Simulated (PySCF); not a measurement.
**C7H11F: NMR shifts and electronic excitations in gas and solvents**

Aim: compute the NMR shifts and electronic excitations of C7H11F (`F[C@]12CCC[C@H](C1)C2`), and see what a dielectric continuum does where one was used.

Computed with PySCF 2.14.0, with density-fitted response routines of our own, on a single molecule, in the gas phase or a continuum. Atoms are numbered from 0 throughout.

### Step 1. Starting geometry

19 atoms, charge 0, multiplicity 1; geometry from: GFN2-xTB. The atoms were then displaced at random by about 0.01 Å, so the start is not that level's minimum.

Bonds of the start (Å): F0–C1 1.38, C1–C2 1.51, C2–C3 1.57, C3–C4 1.55, C4–C5 1.53, C5–C6 1.54, C5–C7 1.53, C6–C1 1.53, C7–C1 1.53, C2–H8 1.07, C2–H9 1.11, C3–H10 1.05, C3–H11 1.09, C4–H12 1.10, C4–H13 1.07, C5–H14 1.08, C6–H15 1.10, C6–H16 1.09, C7–H17 1.11, C7–H18 1.08.

### Step 2. Geometry optimisation at PBE0-D3(BJ)/def2-SVP

The job: settings as JSON, then the geometry in Å.

```
{"job": {"xc": "PBE0", "basis": "def2-SVP", "d3": "d3bj", "grid": 1, "shake": 0.01, "kind": "geom"}, "charge": 0, "multiplicity": 1}
F     -1.518690    -1.639270     1.364760
C     -0.775950    -0.752350     0.605710
C      0.673140    -1.170200     0.618430
C      1.603880     0.000260     0.144700
C      0.854900     0.877490    -0.896060
C     -0.650280     0.926480    -0.621340
C     -0.923400     0.747840     0.884440
C     -1.208880    -0.483190    -0.833880
H      0.812030    -2.037210     0.003570
H      0.972240    -1.461040     1.650890
H      2.492750    -0.390390    -0.259940
H      1.845380     0.611510     1.016600
H      1.247690     1.901740    -0.852040
H      1.007150     0.505500    -1.888390
H     -1.137500     1.735750    -1.137520
H     -1.963020     1.008210     1.142550
H     -0.259060     1.225280     1.597580
H     -2.317310    -0.485580    -0.913080
H     -0.785790    -1.113770    -1.606250
```

On the command line:

```
OMP_NUM_THREADS=1 python probes_run.py task.json out
```

This one command runs all jobs of the session in turn.

Output:

```text
step   0  E = -372.51106395  max force = 0.054307
step   1  E = -372.51692601  max force = 0.009757
step   2  E = -372.51720063  max force = 0.001693
step   3  E = -372.51721474  max force = 0.000346
optimisation converged
```

It took 51 s on 1 thread of Arm Neoverse V2, shared host; peak memory 0.69 GiB.

The steps of the relaxation:

```csv
step,energy from step 0 (eV),largest force component (eV/Å)
0,0.0000,2.7926
1,-0.1595,0.5017
2,-0.1670,0.0871
3,-0.1674,0.0178
```

Distances of close pairs at the start and the end, largest changes first:

```csv
bond,before (Å),after (Å),change (Å)
C3–H10,1.052,1.100,+0.048
C4–H13,1.071,1.103,+0.032
C2–C3,1.569,1.537,-0.032
C2–H8,1.072,1.102,+0.030
C5–H14,1.076,1.099,+0.023
C7–H18,1.083,1.102,+0.018
C3–C4,1.554,1.537,-0.017
C6–H16,1.085,1.101,+0.015
```

The end geometry stands in the next job.

```
                         at the end point                value
  point group (found at 0.08 Å tolerance)                   C1
rotational constants (GHz, main isotopes)  3.384, 2.078, 1.663
                        dipole moment (D)                 1.83
```

### Step 3. Nuclear shieldings: PBE0/pcSseg-1 in acetone

The job: settings as JSON, then the geometry in Å.

```
{"job": {"kind": "nmr", "xc": "PBE0", "basis": "pcSseg-1", "solvent": "acetone", "pop": true}, "charge": 0, "multiplicity": 1}
F     -1.634676    -1.180532     1.419814
C     -0.877428    -0.333034     0.655470
C      0.583300    -0.756998     0.691703
C      1.483262     0.371335     0.164098
C      0.782807     1.255944    -0.879017
C     -0.723283     1.312710    -0.615434
C     -1.033941     1.175075     0.896434
C     -1.330255    -0.097644    -0.785811
H      0.692193    -1.682128     0.102365
H      0.849758    -1.006002     1.731135
H      2.423959    -0.036630    -0.234191
H      1.774085     1.004910     1.016037
H      1.217930     2.268142    -0.854360
H      0.947226     0.874258    -1.900748
H     -1.208600     2.135413    -1.159249
H     -2.085653     1.412543     1.110704
H     -0.383911     1.670420     1.633607
H     -2.428064    -0.066931    -0.844725
H     -0.926607    -0.754288    -1.572871
```

Level: GIAO PBE0/pcSseg-1 NMR shielding, non-relativistic, IEF-PCM acetone.

Output:

```text
coarse grid: 15512 points
cycle   1  E = -372.6133145106  dE =  1.071e+00  |g| = 5.356e-01  |ddm| = 3.814e+00
cycle   2  E = -372.5962218667  dE =  1.709e-02  |g| = 6.525e-01  |ddm| = 8.785e-01
cycle   3  E = -372.6717535143  dE = -7.553e-02  |g| = 4.246e-02  |ddm| = 4.868e-01
cycle   4  E = -372.6719342994  dE = -1.808e-04  |g| = 2.829e-02  |ddm| = 4.603e-02
cycle   5  E = -372.6720928008  dE = -1.585e-04  |g| = 5.494e-03  |ddm| = 2.758e-02
cycle   6  E = -372.6720985680  dE = -5.767e-06  |g| = 1.360e-03  |ddm| = 7.009e-03
final grid: 149152 points
cycle   7  E = -372.7297308453  dE = -6.049e-05  |g| = 1.066e-02  |ddm| = 4.840e-02
cycle   8  E = -372.7297060388  dE =  2.481e-05  |g| = 1.532e-02  |ddm| = 2.355e-02
cycle   9  E = -372.7297587368  dE = -5.270e-05  |g| = 1.136e-03  |ddm| = 1.384e-02
cycle  10  E = -372.7297589339  dE = -1.971e-07  |g| = 3.480e-04  |ddm| = 1.055e-03
cycle  11  E = -372.7297589521  dE = -1.821e-08  |g| = 5.165e-05  |ddm| = 2.969e-04
cycle  12  E = -372.7297589526  dE = -5.084e-10  |g| = 1.313e-05  |ddm| = 7.252e-05
converged SCF energy = -372.7297589526

GIAO shielding tensors (ppm)
atom      isotropic    diamagn.    paramagn.     s11        s22        s33       span
  0 F      328.506     473.430    -144.924    295.428    321.096    368.994     73.566
  1 C       92.286     240.409    -148.123     61.869     67.025    147.964     86.095
  2 C      148.958     246.573     -97.616    131.639    147.406    167.828     36.189
  3 C      165.383     246.109     -80.726    150.379    170.669    175.099     24.720
  4 C      155.316     245.003     -89.688    148.559    150.435    166.953     18.394
  5 C      158.710     251.265     -92.556    142.900    152.718    180.511     37.610
  6 C      149.702     252.740    -103.038    138.031    147.635    163.439     25.408
  7 C      137.866     251.700    -113.834    123.941    137.448    152.208     28.267
  8 H       29.424      29.723      -0.299     25.718     27.731     34.824      9.105
  9 H       29.450      29.428       0.021     25.125     27.909     35.315     10.189
 10 H       29.689      28.430       1.259     24.834     27.153     37.080     12.246
 11 H       29.299      29.647      -0.348     25.022     27.187     35.686     10.664
 12 H       29.670      28.907       0.763     24.920     27.288     36.803     11.883
 13 H       29.869      29.355       0.513     25.579     27.654     36.373     10.794
 14 H       29.215      30.852      -1.637     23.374     27.199     37.072     13.699
 15 H       29.391      30.793      -1.403     26.453     26.962     34.757      8.304
 16 H       29.220      30.840      -1.620     24.825     27.641     35.195     10.369
 17 H       29.019      30.870      -1.850     26.324     26.796     33.938      7.614
 18 H       29.827      30.785      -0.958     26.259     27.370     35.851      9.592
```

Run time: 29 s. Hardware: 1 thread of Arm Neoverse V2, shared host; peak memory 1 GiB.

Shifts follow as δ = σ(reference) − σ, with reference shieldings (ppm) from runs at the same level and on the same kind of geometry: 1H TMS 31.24, 13C TMS 185.4, 19F CFCl3 180.4. The references are single molecules in the same continuum, so shifts against H2O, NH3, PH3, H3PO4 or CFCl3 are not on the usual liquid scales and can be off by tens of ppm. Atoms listed in one row are averaged.

```csv
atoms,environment,σ (ppm),δ (ppm)
C1,fully substituted sp3 carbon bonded to F,92.3,93.1
"C6, C7",sp3 CH2 in a ring,143.8,41.6
C2,sp3 CH2 in a ring,149.0,36.5
C4,sp3 CH2 in a ring,155.3,30.1
C5,sp3 CH in a ring,158.7,26.7
C3,sp3 CH2 in a ring,165.4,20.0
"H15, H17",hydrogen on an sp3 CH2 in a ring,29.20,2.04
H14,hydrogen on an sp3 CH in a ring,29.21,2.03
"H8, H9",hydrogen on an sp3 CH2 in a ring,29.44,1.80
"H10, H11",hydrogen on an sp3 CH2 in a ring,29.49,1.75
"H16, H18",hydrogen on an sp3 CH2 in a ring,29.52,1.72
"H12, H13",hydrogen on an sp3 CH2 in a ring,29.77,1.47
F0,fluorine on an sp3 carbon,328.5,-148.1
```

Charges from the same density, by scheme (e):

| atoms | Mulliken | IAO | Hirshfeld | ESP fit |
| --- | --- | --- | --- | --- |
| F0 | -0.34 | -0.34 | -0.14 | -0.36 |
| C1 | 0.05 | 0.32 | 0.10 | 0.78 |
| C2 | -0.16 | -0.28 | -0.08 | -0.41 |
| C3 | -0.27 | -0.26 | -0.06 | 0.26 |
| C4 | -0.12 | -0.26 | -0.07 | -0.42 |
| C5 | -0.36 | -0.10 | -0.02 | 0.45 |
| C6, C7 | -0.11 | -0.29 | -0.09 | -0.67 |

Mayer bond orders: F0–C1 0.87, C1–C2 1.00, C2–C3 1.02, C3–C4 1.02, C4–C5 1.00, C5–C6 0.95, C5–C7 0.95, C6–C1 0.96, C7–C1 0.96.

Ring of atoms C1, C2, C3, C4, C5, C6: NICS(0) -5.6, NICS(1) -5.1, NICS(1)zz -1.5 ppm (means of both faces; NICS(1) differs between them: -6.9 and -3.3).

Ring of atoms C1, C5, C6, C7: NICS(0) -10.0, NICS(1) -4.5, NICS(1)zz -6.3 ppm (means of both faces; NICS(1) differs between them: -5.7 and -3.2).

The two faces differ (NICS(1)zz -0.5 and -12.1 ppm).

### Step 4. Nuclear shieldings: PBE0/pcSseg-1 in dichloromethane

Settings changed since step 3:

```diff
@@ -1,2 +1,2 @@
-{"job": {"kind": "nmr", "xc": "PBE0", "basis": "pcSseg-1", "solvent": "acetone", "pop": true}, "charge": 0, "multiplicity": 1}
+{"job": {"kind": "nmr", "xc": "PBE0", "basis": "pcSseg-1", "solvent": "dichloromethane", "pop": false}, "charge": 0, "multiplicity": 1}
 F     -1.634676    -1.180532     1.419814
```

With the program's defaults for keys left out, this is: GIAO PBE0/pcSseg-1 NMR shielding, non-relativistic, IEF-PCM dichloromethane.

Output:

```text
coarse grid: 15512 points
cycle   1  E = -372.6127321410  dE =  1.071e+00  |g| = 5.361e-01  |ddm| = 3.814e+00
cycle   2  E = -372.5953917053  dE =  1.734e-02  |g| = 6.545e-01  |ddm| = 8.856e-01
cycle   3  E = -372.6713653262  dE = -7.597e-02  |g| = 4.273e-02  |ddm| = 4.908e-01
cycle   4  E = -372.6715495553  dE = -1.842e-04  |g| = 2.838e-02  |ddm| = 4.631e-02
cycle   5  E = -372.6717090312  dE = -1.595e-04  |g| = 5.585e-03  |ddm| = 2.781e-02
cycle   6  E = -372.6717149917  dE = -5.960e-06  |g| = 1.387e-03  |ddm| = 7.162e-03
final grid: 149152 points
cycle   7  E = -372.7293491484  dE = -6.037e-05  |g| = 1.070e-02  |ddm| = 4.841e-02
cycle   8  E = -372.7293238308  dE =  2.532e-05  |g| = 1.542e-02  |ddm| = 2.370e-02
cycle   9  E = -372.7293772219  dE = -5.339e-05  |g| = 1.143e-03  |ddm| = 1.398e-02
cycle  10  E = -372.7293774215  dE = -1.997e-07  |g| = 3.497e-04  |ddm| = 1.066e-03
cycle  11  E = -372.7293774399  dE = -1.839e-08  |g| = 5.194e-05  |ddm| = 2.989e-04
cycle  12  E = -372.7293774404  dE = -5.109e-10  |g| = 1.325e-05  |ddm| = 7.321e-05
converged SCF energy = -372.7293774404

GIAO shielding tensors (ppm)
atom      isotropic    diamagn.    paramagn.     s11        s22        s33       span
  0 F      327.811     473.303    -145.493    294.535    320.449    368.447     73.912
  1 C       92.392     240.319    -147.927     62.125     67.141    147.912     85.787
  2 C      148.906     246.538     -97.632    131.641    147.302    167.774     36.133
  3 C      165.342     246.102     -80.760    150.403    170.590    175.033     24.630
  4 C      155.246     244.983     -89.738    148.474    150.375    166.888     18.414
  5 C      158.676     251.277     -92.602    142.934    152.698    180.394     37.460
  6 C      149.670     252.700    -103.030    138.052    147.570    163.389     25.337
  7 C      137.801     251.652    -113.851    123.906    137.337    152.159     28.253
  8 H       29.431      29.722      -0.290     25.726     27.740     34.828      9.103
  9 H       29.446      29.422       0.024     25.123     27.906     35.311     10.188
 10 H       29.696      28.441       1.256     24.848     27.163     37.079     12.231
 11 H       29.312      29.662      -0.349     25.039     27.204     35.693     10.654
 12 H       29.676      28.915       0.761     24.930     27.298     36.801     11.871
 13 H       29.877      29.360       0.517     25.589     27.667     36.375     10.786
 14 H       29.226      30.863      -1.637     23.389     27.213     37.075     13.686
 15 H       29.395      30.795      -1.400     26.455     26.969     34.762      8.306
 16 H       29.236      30.849      -1.613     24.844     27.659     35.204     10.360
 17 H       29.023      30.870      -1.847     26.325     26.802     33.941      7.616
 18 H       29.842      30.790      -0.949     26.278     27.388     35.860      9.582
```

Run time: 27 s. Hardware: 1 thread of Arm Neoverse V2, shared host; peak memory 0.97 GiB.

Key values: δ C1 92.9, C6 41.6, C2 36.4, C4 30.1, H15 2.03, H14 2.02 ppm (means over like atoms).

[end of part 1 of 2]
